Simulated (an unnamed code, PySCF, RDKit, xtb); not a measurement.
# BSiH5OF+: from the formula to a structure, part 2 of 2

Given the formula BSiH5OF+ (charge +1) and nothing else, which arrangement of the atoms is the most stable in the gas at 298.15 K, and what are its properties?

xtb, the unnamed code and PySCF; isolated molecules.

**11. The ranking**

Energies in kcal/mol from c634a; G adds the thermal terms to the CCSD(T)/def2-TZVP energy. The columns left of the relaxed level are at the tight-binding geometries.

```tsv
label	SMILES	spin	GFN2-xTB	HF/STO-3G	r2SCAN-D4/def2-SVP	PBE0-D3(BJ)/def2-SVP	HF/def2-TZVP	MP2/def2-TZVP	CCSD(T)/def2-TZVP	G	share at equilibrium	T1
c634a	FB[OH+][SiH3]	singlet	0.0	0.0	0.0	0.0	0.0	0.0	0.0	0.0	77.5 %	0.012
c634b	FB[OH+][SiH3]	singlet	-0.3	-3.5	-0.2	0.7	0.7	0.7	0.7	0.7	22.5 %	0.012
c262b	B[OH+][SiH2]F	singlet	-6.4	30.8	12.4	13.0	4.2	3.7	4.7	4.9	< 0.1 %	0.012
```

Lowest found: c634a, `FB[OH+][SiH3]`, a singlet of point group Cs. Bond lengths: B1–F2 1.290 Å, B1–O3 1.429 Å, O3–Si4 1.878 Å, B1–H5 1.193 Å, O3–H6 0.975 Å, Si4–H7 1.476 Å, Si4–H8 1.476 Å, Si4–H9 1.477 Å. Some angles: F2–B1–O3 112.9°, B1–O3–Si4 126.3°, F2–B1–H5 128.0°, O3–B1–H5 119.1°, B1–O3–H6 115.3°, Si4–O3–H6 118.4°, O3–Si4–H7 101.9°, O3–Si4–H8 101.9°, O3–Si4–H9 98.2°, H7–Si4–H8 116.8°.

```xyz
9

B     0.6353    1.3259    0.3727
F     0.3617    0.0651    0.3611
O    -0.4632    2.1373   -0.0495
Si   -2.1577    1.5254   -0.5814
H     1.6596    1.8513    0.6843
H    -0.2947    3.0974   -0.0540
H    -2.6273    0.8327    0.6340
H    -1.8252    0.6785   -1.7432
H    -2.7736    2.8354   -0.8742
```

**12. Density, orbitals and dipole (PBE0/def2-TZVPD)**

The input, input.yaml:

```yaml
crystal:
  periodic: [false, false, false]
  atoms:
    - {symbol: B, position_ang: [0.635266, 1.325879, 0.372691]}
    - {symbol: F, position_ang: [0.361653, 0.065147, 0.361146]}
    - {symbol: O, position_ang: [-0.463244, 2.137344, -0.049493]}
    - {symbol: Si, position_ang: [-2.157736, 1.525440, -0.581429]}
    - {symbol: H, position_ang: [1.659566, 1.851323, 0.684317]}
    - {symbol: H, position_ang: [-0.294674, 3.097377, -0.054046]}
    - {symbol: H, position_ang: [-2.627254, 0.832742, 0.634016]}
    - {symbol: H, position_ang: [-1.825215, 0.678540, -1.743221]}
    - {symbol: H, position_ang: [-2.773613, 2.835436, -0.874169]}
basis:
  gaussian: {orbitals: def2-TZVPD}
total_charge: 1
hamiltonian: {xc: {name: PBE0}}
output: {forces: true, orbitals: {seedname: orbitals}}
```

Started as:

```bash
dft run input.yaml --threads 2 --pin off --max-ram 4350MiB --events-out events.jsonl --progress --plain --runs-dir runs
```

What it wrote, cut to the lines that bear on the results:

```text
Warning: RAYON_NUM_THREADS=2 ignored (pool sized by the plan → 2); use --threads N
Functional definition: PBE0
  name "PBE0"
[...]
1097 factors; their error is unknown
[...]
mean field -13387.85095456 eV, -491.9944479687 hartree, gradient 3.8e-5 eV, S^2 0.000000; 0 other end points of the search recorded, 0 dependent functions left out
[...]
reference -13387.85099407 eV, -491.9944494206 hartree; 20, 20 occupied and 185, 185 virtual orbitals, 1097 factors
Total energy: -13387.85099407 eV, -491.9944494206 hartree
Atom 0 at     0.635266     1.325879     0.372691 Å, force     0.149414     0.203827     0.037328 eV/Å
Atom 1 at     0.361653     0.065147     0.361146 Å, force     0.012582    -0.030961     0.006274 eV/Å
Atom 2 at    -0.463244     2.137344    -0.049493 Å, force    -0.180314     0.027932    -0.062491 eV/Å
Atom 3 at    -2.157736     1.525440    -0.581429 Å, force     0.257118     0.112399     0.079434 eV/Å
Atom 4 at     1.659566     1.851323     0.684317 Å, force    -0.228403    -0.129505    -0.068715 eV/Å
Atom 5 at    -0.294674     3.097377    -0.054046 Å, force    -0.079330    -0.219484    -0.012761 eV/Å
Atom 6 at    -2.627254     0.832742     0.634016 Å, force     0.045759     0.062622    -0.105711 eV/Å
Atom 7 at    -1.825215     0.678540    -1.743221 Å, force    -0.024938     0.076260     0.103693 eV/Å
Atom 8 at    -2.773613     2.835436    -0.874169 Å, force     0.048113    -0.103090     0.022950 eV/Å
Dipole moment:    -0.118128     0.701293    -0.084669 e Å
```

Run time: 3.9 s. Hardware: 2 threads of Intel Xeon 6975P-C (Granite Rapids), shared host.

**13. Frequencies after a tight-binding relaxation (GFN2-xTB)**

The input, start.xyz:

```xyz
9
c634a
B      0.635266     1.325879     0.372691
F      0.361653     0.065147     0.361146
O     -0.463244     2.137344    -0.049493
Si    -2.157736     1.525440    -0.581429
H      1.659566     1.851323     0.684317
H     -0.294674     3.097377    -0.054046
H     -2.627254     0.832742     0.634016
H     -1.825215     0.678540    -1.743221
H     -2.773613     2.835436    -0.874169
```

Started as:

```bash
xtb start.xyz --gfn 2 --ohess tight --chrg 1
```

What it wrote, cut to the lines that bear on the results:

```text
* xtb version 6.7.1
[...]
          :  # basis functions                  27          :
[...]
          :  # electrons                        24          :
[...]
          :  Hamiltonian                  GFN2-xTB          :
[...]
          :  net charge                          1          :
          :  unpaired electrons                  0          :
[...]
   *** convergence criteria satisfied after 12 iterations ***
[...]
   *** GEOMETRY OPTIMIZATION CONVERGED AFTER 11 ITERATIONS ***
[...]
   *** convergence criteria satisfied after 3 iterations ***
[...]
         ::                     SUMMARY                     ::
         :::::::::::::::::::::::::::::::::::::::::::::::::::::
         :: total energy             -13.990887132619 Eh    ::
         :: gradient norm              0.000124977852 Eh/a0 ::
         :: HOMO-LUMO gap              5.436289136771 eV    ::
         ::.................................................::
         :: SCC energy               -14.079103059975 Eh    ::
         :: -> isotropic ES            0.155461641394 Eh    ::
         :: -> anisotropic ES         -0.003410027733 Eh    ::
         :: -> anisotropic XC         -0.011367066829 Eh    ::
         :: -> dispersion             -0.003177533191 Eh    ::
         :: repulsion energy           0.088215927356 Eh    ::
         :: add. restraining           0.000000000000 Eh    ::
         :: total charge               1.000000000000 e     ::
         :::::::::::::::::::::::::::::::::::::::::::::::::::::
[...]
        12        2.0000           -0.6365781             -17.3222 (HOMO)
        13                         -0.4367982             -11.8859 (LUMO)
[...]
molecular dipole:
                 x           y           z       tot (Debye)
 q only:       -2.308       3.858      -0.565
   full:       -2.229       4.019      -0.549      11.765
molecular quadrupole (traceless):
[...]
          | TOTAL ENERGY              -13.990887132621 Eh   |
          | TOTAL ENTHALPY            -13.930164166550 Eh   |
          | TOTAL FREE ENERGY         -13.967279901484 Eh   |
          | GRADIENT NORM               0.000125014547 Eh/α |
[...]
```

**14. Electronic excitations (TD-PBE0/def2-SVPD)**

An in-house driver calls PySCF's response routines at TD-PBE0/def2-SVPD; it has no typed input.

What it wrote:

```text
coarse grid: 7984 points
cycle   1  E = -491.5410220469  dE =  4.788e-01  |g| = 5.265e-01  |ddm| = 3.337e+00
cycle   2  E = -491.5147241734  dE =  2.630e-02  |g| = 6.982e-01  |ddm| = 1.060e+00
cycle   3  E = -491.5965413874  dE = -8.182e-02  |g| = 7.129e-02  |ddm| = 5.645e-01
cycle   4  E = -491.5974763592  dE = -9.350e-04  |g| = 1.818e-02  |ddm| = 1.064e-01
cycle   5  E = -491.5975166828  dE = -4.032e-05  |g| = 1.069e-02  |ddm| = 2.333e-02
cycle   6  E = -491.5975385115  dE = -2.183e-05  |g| = 8.230e-04  |ddm| = 9.867e-03
cycle   7  E = -491.5975386712  dE = -1.597e-07  |g| = 1.487e-04  |ddm| = 1.633e-03
final grid: 72808 points
cycle   8  E = -491.6641598696  dE = -3.068e-05  |g| = 4.160e-03  |ddm| = 4.070e-02
cycle   9  E = -491.6641567784  dE =  3.091e-06  |g| = 5.906e-03  |ddm| = 7.954e-03
cycle  10  E = -491.6641630447  dE = -6.266e-06  |g| = 3.811e-04  |ddm| = 4.406e-03
cycle  11  E = -491.6641630719  dE = -2.711e-08  |g| = 1.663e-04  |ddm| = 6.369e-04
cycle  12  E = -491.6641630761  dE = -4.237e-09  |g| = 5.764e-05  |ddm| = 1.635e-04
cycle  13  E = -491.6641630767  dE = -5.621e-10  |g| = 6.111e-06  |ddm| = 6.072e-05
converged SCF energy = -491.6641630767

Static polarisability (au): isotropic 40.139, principal 35.334 40.091 44.992

Singlet excitations
state   eV       nm        f      main configurations
  1   7.7446    160.1   0.00226   H->L 0.98
  2   7.9912    155.2   0.00691   H-1->L 0.98
  3   8.5842    144.4   0.01680   H->L+1 0.99
  4   8.6416    143.5   0.03477   H-2->L+1 0.97
  5   8.8619    139.9   0.00179   H-1->L+1 0.97
  6   9.2094    134.6   0.12885   H-2->L 0.98
  7   9.9904    124.1   0.00081   H->L+2 0.76, H-1->L+5 0.12, H->L+4 0.09
  8  10.1564    122.1   0.01985   H->L+4 0.36, H->L+3 0.25, H-1->L+5 0.21

Triplet excitations (Tamm-Dancoff, eV): 7.0760 7.2725 7.4695
```

The roots found:

```tsv
excited state	energy (eV)	strength
1	7.745	0.0023
2	7.991	0.0069
3	8.584	0.0168
4	8.642	0.0348
5	8.862	0.0018
6	9.209	0.1288
7	9.990	0.0008
8	10.156	0.0198
```

**15. NMR shieldings (GIAO PBE0/pcSseg-1)**

An in-house driver calls PySCF's response routines at GIAO PBE0/pcSseg-1; it has no typed input.

What it wrote:

```text
coarse grid: 7984 points
cycle   1  E = -491.7709688934  dE =  5.007e-01  |g| = 5.673e-01  |ddm| = 2.432e+00
cycle   2  E = -491.7395106562  dE =  3.146e-02  |g| = 7.651e-01  |ddm| = 7.079e-01
cycle   3  E = -491.8290986707  dE = -8.959e-02  |g| = 7.112e-02  |ddm| = 3.866e-01
cycle   4  E = -491.8298975082  dE = -7.988e-04  |g| = 2.042e-02  |ddm| = 6.306e-02
cycle   5  E = -491.8299422064  dE = -4.470e-05  |g| = 1.097e-02  |ddm| = 1.421e-02
cycle   6  E = -491.8299634937  dE = -2.129e-05  |g| = 1.043e-03  |ddm| = 6.505e-03
cycle   7  E = -491.8299636365  dE = -1.428e-07  |g| = 1.239e-04  |ddm| = 7.321e-04
final grid: 72808 points
cycle   8  E = -491.8657528647  dE = -3.754e-05  |g| = 4.935e-03  |ddm| = 1.281e-02
cycle   9  E = -491.8657491198  dE =  3.745e-06  |g| = 6.818e-03  |ddm| = 5.077e-03
cycle  10  E = -491.8657567019  dE = -7.582e-06  |g| = 5.446e-04  |ddm| = 3.108e-03
cycle  11  E = -491.8657567543  dE = -5.240e-08  |g| = 1.776e-04  |ddm| = 4.069e-04
cycle  12  E = -491.8657567586  dE = -4.287e-09  |g| = 6.926e-05  |ddm| = 1.068e-04
cycle  13  E = -491.8657567592  dE = -6.852e-10  |g| = 6.534e-06  |ddm| = 3.903e-05
converged SCF energy = -491.8657567592

GIAO shielding tensors (ppm)
atom      isotropic    diamagn.    paramagn.     s11        s22        s33       span
  0 B       74.821     195.727    -120.905     47.010     87.707     89.748     42.738
  1 F      221.878     470.098    -248.220     27.875    242.895    394.864    366.989
  2 O      232.718     398.534    -165.816    149.373    255.167    293.614    144.241
  3 Si     315.932     876.105    -560.173    254.633    289.016    404.148    149.515
  4 H       26.190      27.873      -1.683     23.198     24.864     30.507      7.309
  5 H       24.862      27.778      -2.917     17.260     21.118     36.207     18.947
  6 H       25.296      26.994      -1.699     22.170     24.201     29.516      7.346
  7 H       25.295      27.338      -2.043     22.169     24.203     29.513      7.344
  8 H       25.549      25.525       0.024     22.375     24.389     29.882      7.507
```

Isotropic shieldings, averaged over atoms that the bond graph makes equivalent (absolute, not shifts):

```tsv
atoms	shielding (ppm)
B1	74.8
F2	221.9
O3	232.7
Si4	315.9
H5	26.19
H6	24.86
H7, H8, H9	25.38
```

**16. One electron fewer at the same geometry (PBE0/def2-TZVPD)**

Edit input.yaml of step 12 so:

```diff
@@ -14,4 +14,4 @@
   gaussian: {orbitals: def2-TZVPD}
-total_charge: 1
-hamiltonian: {xc: {name: PBE0}}
-output: {forces: true, orbitals: {seedname: orbitals}}
+hamiltonian: {xc: pbe0}
+magnetization: {spin_polarized: true, initial_magnetization: 1}
+total_charge: 2
```

Started as:

```bash
dft run input.yaml --threads 2 --pin off --max-ram 4350MiB --events-out events.jsonl --progress --plain --runs-dir runs
```

What it wrote:

```text
Warning: RAYON_NUM_THREADS=2 ignored (pool sized by the plan → 2); use --threads N
[... 2 set-up lines as earlier in the session ...]
  parameter a = 0.25
  parameter kappa = 0.804
  parameter beta = 0.06672455060314922
  exchange = (1 - a)*pbe_x(kappa = kappa, mu = beta*pi^2/3) + a*exact_x
  correlation = pbe_c(beta = beta)
1097 factors; their error is unknown
mean field evaluation 1: about -13347.6179 eV, gradient 8.5e1 eV
mean field evaluation 2: about -13177.3704 eV, gradient 1.9e2 eV
mean field evaluation 4: about -13364.5678 eV, gradient 3.3e1 eV
mean field evaluation 8: about -13369.5694 eV, gradient 1.0e0 eV
mean field evaluation 16: about -13369.6072 eV, gradient 1.6e-1 eV
mean field evaluation 32: about -13369.6583 eV, gradient 4.7e-1 eV
mean field evaluation 64: about -13369.6873 eV, gradient 8.9e-1 eV
mean field -13369.79469027 eV, -491.3308924952 hartree, gradient 3.8e-6 eV, S^2 0.759180; 10 other end points of the search recorded, 0 dependent functions left out
reference -13369.79472701 eV, -491.3308938452 hartree; 20, 19 occupied and 185, 186 virtual orbitals, 1097 factors
Total energy: -13369.79472701 eV, -491.3308938452 hartree
```

It took 32 s on 2 threads of Intel Xeon 6975P-C (Granite Rapids), shared host; peak memory 0.75 GiB.

Difference from the parent: 18.06 eV.

**17. One electron more at the same geometry (PBE0/def2-TZVPD)**

Edit input.yaml of step 16 so:

```diff
@@ -13,5 +13,11 @@
 basis:
-  gaussian: {orbitals: def2-TZVPD}
-hamiltonian: {xc: pbe0}
-magnetization: {spin_polarized: true, initial_magnetization: 1}
-total_charge: 2
+  gaussian:
+    orbitals: def2-TZVPD
+total_charge: 0
+magnetization:
+  spin_polarized: true
+  initial_magnetization: 1
+hamiltonian:
+  xc: pbe0
+scf:
+  lower_state_search: off
```

Started as:

```bash
dft run input.yaml --threads 2 --pin off --max-ram 4350MiB --events-out events.jsonl --progress --plain --runs-dir runs
```

What it wrote, cut to the lines that bear on the results:

```text
Warning: RAYON_NUM_THREADS=2 ignored (pool sized by the plan → 2); use --threads N
[... 2 set-up lines as earlier in the session ...]
[...]
1097 factors; their error is unknown
[...]
mean field -13392.40112091 eV, -492.1616634979 hartree, gradient 8.4e-6 eV, S^2 0.753020; 0 other end points of the search recorded, 0 dependent functions left out
reference -13392.40117726 eV, -492.1616655687 hartree; 21, 20 occupied and 184, 185 virtual orbitals, 1097 factors
Total energy: -13392.40117726 eV, -492.1616655687 hartree
Checks for a lower state left out: stability, starts, cluster_reference, orbital_swaps, neighbouring_geometries, increment
```

It took 3.9 s on 2 threads of Intel Xeon 6975P-C (Granite Rapids), shared host; peak memory 0.51 GiB.

Parent less the species with the added electron: 4.55 eV.

**18. The triplet at the same geometry (PBE0/def2-TZVPD)**

Edit input.yaml of step 17 so:

```diff
@@ -13,11 +13,5 @@
 basis:
-  gaussian:
-    orbitals: def2-TZVPD
-total_charge: 0
-magnetization:
-  spin_polarized: true
-  initial_magnetization: 1
-hamiltonian:
-  xc: pbe0
-scf:
-  lower_state_search: off
+  gaussian: {orbitals: def2-TZVPD}
+total_charge: 1
+magnetization: {spin_polarized: true, initial_magnetization: 2}
+hamiltonian: {xc: pbe0}
```

Started as:

```bash
dft run input.yaml --threads 2 --pin off --max-ram 4350MiB --events-out events.jsonl --progress --plain --runs-dir runs
```

What it wrote, cut to the lines that bear on the results:

```text
Warning: RAYON_NUM_THREADS=2 ignored (pool sized by the plan → 2); use --threads N
[... 7 set-up lines as earlier in the session ...]
1097 factors; their error is unknown
mean field evaluation 1: about -13362.0431 eV, gradient 6.6e1 eV
mean field evaluation 2: about -13111.4944 eV, gradient 2.0e2 eV
mean field evaluation 4: about -13369.2251 eV, gradient 3.7e1 eV
mean field evaluation 8: about -13379.3487 eV, gradient 8.3e0 eV
mean field evaluation 16: about -13380.4738 eV, gradient 1.7e-1 eV
mean field evaluation 32: about -13379.9142 eV, gradient 9.0e0 eV
mean field evaluation 64: about -13380.6472 eV, gradient 1.2e0 eV
mean field -13380.66583099 eV, -491.7303995477 hartree, gradient 1.1e-6 eV, S^2 2.010906; 4 other end points of the search recorded, 0 dependent functions left out
reference -13380.66587720 eV, -491.7304012461 hartree; 21, 19 occupied and 184, 186 virtual orbitals, 1097 factors
Total energy: -13380.66587720 eV, -491.7304012461 hartree
```

Run time: 30 s. Hardware: 2 threads of Intel Xeon 6975P-C (Granite Rapids), shared host; peak memory 0.75 GiB.

It lies 7.19 eV above the singlet.

**19. Stability of the closed-shell solution (PBE0/def2-SVP)**

The input, input.py:

```python
from pyscf import gto, dft

mol = gto.M(
    atom='''
B      0.635266     1.325879     0.372691
F      0.361653     0.065147     0.361146
O     -0.463244     2.137344    -0.049493
Si    -2.157736     1.525440    -0.581429
H      1.659566     1.851323     0.684317
H     -0.294674     3.097377    -0.054046
H     -2.627254     0.832742     0.634016
H     -1.825215     0.678540    -1.743221
H     -2.773613     2.835436    -0.874169
''',
    verbose=3,
    max_memory=3100,
    charge=1,
    spin=0,
    basis='def2-svp',
)

mf = dft.RKS(mol, xc='pbe0')
mf = mf.density_fit(auxbasis='def2-universal-jkfit')
mf.max_cycle = 100
mf.grids.level = 3
mf.kernel()
if not mf.converged:
    mf = mf.newton().run(mf.mo_coeff, mf.mo_occ)

etot = mf.e_tot
print('E = %.10f Eh' % etot)
mo_i, mo_e, stable_i, stable_e = mf.stability(internal=True, external=True, return_status=True)
print('stable: internal', stable_i, 'external', stable_e)
```

Started as:

```bash
OMP_NUM_THREADS=2 python input.py
```

What it wrote:

```text
converged SCF energy = -491.651349175481
E = -491.6513491755 Eh
<class 'pyscf.df.df_jk.DFRKS'> wavefunction is stable in the internal stability analysis
<class 'pyscf.df.df_jk.DFRKS'> wavefunction is stable in the real -> complex stability analysis
<class 'pyscf.df.df_jk.DFRKS'> wavefunction is stable in the RHF/RKS -> UHF/UKS stability analysis
stable: internal True external True
```

**20. What came out**

The summary covers parts 1 to 2.

| quantity | value |
| --- | --- |
| lowest structure found | FB[OH+][SiH3], singlet, Cs |
| next finalist | FB[OH+][SiH3], singlet, 0.7 kcal/mol higher in G |
| share at equilibrium, among the finalists | 77.5 % |
| funnel | 32 starts, 27 minima at GFN2-xTB, 7 screening runs, 4 relaxed, 3 ranked |
| harmonic wavenumbers, lowest and highest (PBE0-D3(BJ)/def2-SVP) | 89 and 3755 cm⁻¹ |
| rotational constants, same geometry | 0.4216, 0.1163, 0.09441 cm⁻¹ |
| HOMO energy (PBE0/def2-TZVPD) | -15.54 eV |
| LUMO energy (PBE0/def2-TZVPD) | -6.25 eV |
| HOMO–LUMO gap (PBE0/def2-TZVPD) | 9.28 eV |
| lowest excitation (TD-PBE0/def2-SVPD) | 7.74 eV (f = 0.002) |
| strongest of the states computed, same level | 9.21 eV (f = 0.129) |
| lowest triplet excitation, same level, Tamm-Dancoff | 7.08 eV |
| vertical ionisation energy | 18.06 eV |
| vertical recombination energy (electron added) | 4.55 eV |
| vertical triplet less singlet | +7.19 eV |

**Reading.** The lowest structure found is `FB[OH+][SiH3]`. The next finalist is drawn with the same bonds. At 0.7 kcal/mol the two aren't resolved. HF/STO-3G, r2SCAN-D4/def2-SVP, PBE0-D3(BJ)/def2-SVP, HF/def2-TZVP and MP2/def2-TZVP already put its bonding pattern lowest among the structures in one piece; GFN2-xTB favours the singlet B[OH+][SiH2]F. The search is not exhaustive (a finite list of starts, one conformer a finalist), so a lower isomer can't be ruled out. Patterns outside the rules of the enumeration were met only by chance.
